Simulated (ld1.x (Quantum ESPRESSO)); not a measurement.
# Pseudopotential generation for Au: TM, PBEsol

Task: generate the file, and judge it by its errors in other configurations, its logarithmic derivatives, its ghosts and its cutoff.

The numbers are computed with ld1.x (Quantum ESPRESSO) 7.5 (PBEsol, scalar-relativistic, spin-unpolarised reference atom).

## Step 1: Settings

Typed settings, in words:

- element: gold (Au, Z = 79)
- type: norm-conserving Troullier–Martins (Kleinman–Bylander form)
- frozen core: [Xe]
- valence charge: 25
- reference configuration: 4f14 5d10 6s1 6p0
- partial waves: 6s (bound): rc 2.40 bohr; 6p (bound, empty): rc 2.55 bohr; 5d (bound): rc 1.95 bohr; 4f (bound): rc 0.60 bohr
- local potential: all-electron potential smoothed inside 1.20 bohr (lloc = -1)
- core correction: not asked for

The outer shells as boxes (Hund's rule for the drawing; the calculation is spin-unpolarised):

```
[Xe] core
4f [↑↓][↑↓][↑↓][↑↓][↑↓][↑↓][↑↓]
5d [↑↓][↑↓][↑↓][↑↓][↑↓]
6s [↑ ]
6p [  ][  ][  ]
```

An earlier all-electron run gives the scale for the radii.

All-electron outer shells of the reference configuration (PBEsol, scalar-relativistic, ld1.x):

```json
{"shell": "5s", "level (eV)": "-108.44", "outermost node (bohr)": "0.48", "outermost maximum (bohr)": "0.84"}
{"shell": "4f", "level (eV)": "-81.19", "outermost node (bohr)": "–", "outermost maximum (bohr)": "0.37"}
{"shell": "5p", "level (eV)": "-59.80", "outermost node (bohr)": "0.52", "outermost maximum (bohr)": "0.96"}
{"shell": "5d", "level (eV)": "-6.90", "outermost node (bohr)": "0.56", "outermost maximum (bohr)": "1.21"}
{"shell": "6s", "level (eV)": "-5.80", "outermost node (bohr)": "1.11", "outermost maximum (bohr)": "2.32"}
{"shell": "6p", "level (eV)": "-0.70", "outermost node (bohr)": "1.32", "outermost maximum (bohr)": "3.55"}
```

## Step 2: The generation run

The input, Au.in:

```
 &input
   title='Au', zed=79., rel=1, dft='PBESOL', iswitch=3,
   config='[Xe] 4f14 5d10 6s1 6p0',
   nld=4, rlderiv=2.75, eminld=-8.0, emaxld=5.0, deld=0.04
 /
 &inputp
   pseudotype=2, tm=.true., lloc=-1, rcloc=1.20,
   nlcc=.false.,
   file_pseudopw='Au.UPF', file_wfcaegen='ae.wfc', file_wfcncgen='nc.wfc', file_beta='beta', file_chi='chi'
 /
4
6S  1  0   1.00   0.00  2.40  2.40  0.0
6P  2  1   0.00   0.00  2.55  2.55  0.0
5D  3  2  10.00   0.00  1.95  1.95  0.0
4F  4  3  14.00   0.00  0.60  0.60  0.0
 &test
   configts(1)='4f14 5d10 6s1 6p0'
 /
```

The run is started by

```console
ld1.x < Au.in > Au.out
```

What the program wrote to Au.out (without the banner and most projector matrices):

```text
     Program LD1 v.7.5
     --------------------------- All-electron run ----------------------------

     Au
     scalar relativistic calculation

     atomic number is 79.00
     dft =PBESOL   lsd =0 sic =0 latt =0  beta=0.20 tr2=1.0E-14
     Exchange-correlation= PBESOL
                           (   1   4  10   8   0   0   0)
     mesh =1279 r(mesh) = 100.03820 a.u. xmin = -7.00 dx = 0.01250
     1 Ry =  13.60569312 eV, c = 137.03599908

     n l     nl                  e(Ry)          e(Ha)          e(eV)
     1 0     1S 1( 2.00)     -5935.7576     -2967.8788    -80760.0967
     2 0     2S 1( 2.00)     -1047.3077      -523.6538    -14249.3469
     2 1     2P 1( 6.00)      -905.3791      -452.6896    -12318.3104
     3 0     3S 1( 2.00)      -247.1762      -123.5881     -3363.0041
     3 1     3P 1( 6.00)      -206.0203      -103.0101     -2803.0489
     4 0     4S 1( 2.00)       -53.6236       -26.8118      -729.5858
     4 1     4P 1( 6.00)       -40.1299       -20.0650      -545.9954
     3 2     3D 1(10.00)      -162.0761       -81.0381     -2205.1580
     5 0     5S 1( 2.00)        -7.9699        -3.9850      -108.4366
     5 1     5P 1( 6.00)        -4.3955        -2.1978       -59.8042
     4 2     4D 1(10.00)       -23.9421       -11.9710      -325.7487
     4 3     4F 1(14.00)        -5.9675        -2.9838       -81.1921
     5 2     5D 1(10.00)        -0.5072        -0.2536        -6.9013
     6 0     6S 1( 1.00)        -0.4263        -0.2131        -5.7999
     6 1     6P 1( 0.00)        -0.0516        -0.0258        -0.7020

     final scf error:  5.2E-15 reached in  36 iterations

     Etot =  -38013.230814 Ry,  -19006.615407 Ha, -517196.353070 eV

     Ekin =   42540.318734 Ry,   21270.159367 Ha,  578790.522045 eV
     Encl =  -94610.850843 Ry,  -47305.425422 Ha,-1287246.202680 eV
     Eh   =   14771.373626 Ry,    7385.686813 Ha,  200974.776560 eV
     Exc  =    -714.072330 Ry,    -357.036165 Ha,   -9715.448995 eV

     normalization and overlap integrals

     s(1S/1S) =  1.000000  <r> =   0.0169  <r2> =    0.0004  r(max) =   0.0104
     s(2S/2S) =  1.000000  <r> =   0.0711  <r2> =    0.0060  r(max) =   0.0604
     s(2P/2P) =  1.000000  <r> =   0.0643  <r2> =    0.0050  r(max) =   0.0501
     s(3S/3S) =  1.000000  <r> =   0.1839  <r2> =    0.0387  r(max) =   0.1704
     s(3P/3P) =  1.000000  <r> =   0.1852  <r2> =    0.0398  r(max) =   0.1683
     s(4S/4S) =  1.000000  <r> =   0.4071  <r2> =    0.1870  r(max) =   0.3841
     s(4P/4P) =  1.000000  <r> =   0.4337  <r2> =    0.2138  r(max) =   0.4038
     s(3D/3D) =  1.000000  <r> =   0.1677  <r2> =    0.0329  r(max) =   0.1378
     s(5S/5S) =  1.000000  <r> =   0.9266  <r2> =    0.9637  r(max) =   0.8441
     s(5P/5P) =  1.000000  <r> =   1.0729  <r2> =    1.3036  r(max) =   0.9565
     s(4D/4D) =  1.000000  <r> =   0.4585  <r2> =    0.2429  r(max) =   0.4088
     s(4F/4F) =  1.000000  <r> =   0.4987  <r2> =    0.3016  r(max) =   0.3746
     s(5D/5D) =  1.000000  <r> =   1.6192  <r2> =    3.1812  r(max) =   1.2129
     s(6S/6S) =  1.000000  <r> =   2.8452  <r2> =    9.3488  r(max) =   2.3234
     s(6P/6P) =  1.000000  <r> =   5.0741  <r2> =   31.6865  r(max) =   3.5539

     ------------------------ End of All-electron run ------------------------

     --------------------- Generating NC pseudopotential ---------------------

      Generating local potential from pseudized AE potential:
      Matching radius rcloc =   1.2000

      Local pseudo, rcloc= 1.198 Estimated cut-off energy=    17.70 Ry

      Wfc   6S  rcut= 2.412  Using Troullier-Martins method

      Wfc   6P  rcut= 2.536  Using Troullier-Martins method

      Wfc   5D  rcut= 1.926  Using Troullier-Martins method

      Wfc   4F  rcut= 0.595  Using Troullier-Martins method

     ------------------- End of pseudopotential generation -------------------

     [... the all-electron block is printed once more ...]


     Computing logarithmic derivative in   2.75061
     Message from routine run_pseudo:
     Warning: convergence not achieved
     Computing logarithmic derivative in   2.75061
     Computing the partial wave expansion
     R is outside the sphere for l=    0 j= 0.00
     R is outside the sphere for l=    1 j= 0.00
     R is outside the sphere for l=    2 j= 0.00
     R is outside the sphere for l=    3 j= 0.00

     ---------------------- Testing the pseudopotential ----------------------

     Au
     scalar relativistic calculation

     atomic number is 79.00   valence charge is 25.00
     dft =PBESOL   lsd =0 sic =0 latt =0  beta=0.20 tr2=1.0E-14
     mesh =1279 r(mesh) = 100.03820 xmin = -7.00 dx = 0.01250

     n l     nl             e AE (Ry)        e PS (Ry)    De AE-PS (Ry)
     4 3     4F   1(14.00)       -5.96751       -5.96700       -0.00051
     3 2     5D   1(10.00)       -0.50724       -0.50724        0.00000
     1 0     6S   1( 1.00)       -0.42628       -0.42628        0.00000
     2 1     6P   1( 0.00)       -0.05160       -0.05160       -0.00000

     eps = 4.4E-10  iter =201

     Etot =  -38013.230814 Ry,  -19006.615407 Ha, -517196.353070 eV
     Etotps =  -704.845459 Ry,    -352.422730 Ha,   -9589.911018 eV

     Ekin =    1318.739141 Ry,     659.369570 Ha,   17942.360059 eV
     Encl =   -1706.007199 Ry,    -853.003600 Ha,  -23211.410418 eV
     Ehrt =     633.844246 Ry,     316.922123 Ha,    8623.890294 eV
     Ecxc =     -57.810830 Ry,     -28.905415 Ha,    -786.556417 eV
     Epseu=    -893.610816 Ry,    -446.805408 Ha,  -12158.194535 eV

     ---------------------- End of pseudopotential test ----------------------
```

Wall time 3.7 s (1 thread of Intel Xeon 6975P-C, shared host). This counts the later configuration tests of the new file too.

All-electron and pseudo partial waves u(r) = r·R(r), from the program's wave files:

| r (bohr) | 5d AE | 5d PS |
| --- | --- | --- |
| 0.128 | 0.2495 | 0.0052 |
| 0.255 | -0.2580 | 0.0391 |
| 0.382 | -0.3952 | 0.1197 |
| 0.510 | -0.1376 | 0.2492 |
| 0.638 | 0.2112 | 0.4101 |
| 0.765 | 0.5005 | 0.5727 |
| 0.893 | 0.6979 | 0.7113 |
| 1.020 | 0.8084 | 0.8054 |
| 1.148 | 0.8547 | 0.8518 |
| 1.275 | 0.8567 | 0.8565 |
| 1.402 | 0.8309 | 0.8318 |
| 1.530 | 0.7887 | 0.7893 |
| 1.658 | 0.7380 | 0.7381 |
| 1.785 | 0.6843 | 0.6843 |
| 1.912 | 0.6303 | 0.6303 |
| 2.040 | 0.5776 | 0.5776 |
| 2.168 | 0.5275 | 0.5275 |
| 2.295 | 0.4811 | 0.4811 |
| 2.422 | 0.4380 | 0.4380 |
| 2.550 | 0.3980 | 0.3980 |
| 2.678 | 0.3614 | 0.3614 |
| 2.805 | 0.3281 | 0.3281 |
| 2.932 | 0.2979 | 0.2979 |
| 3.060 | 0.2700 | 0.2700 |
| 3.188 | 0.2448 | 0.2448 |
| 3.315 | 0.2220 | 0.2220 |

[end of part 1 of 2]
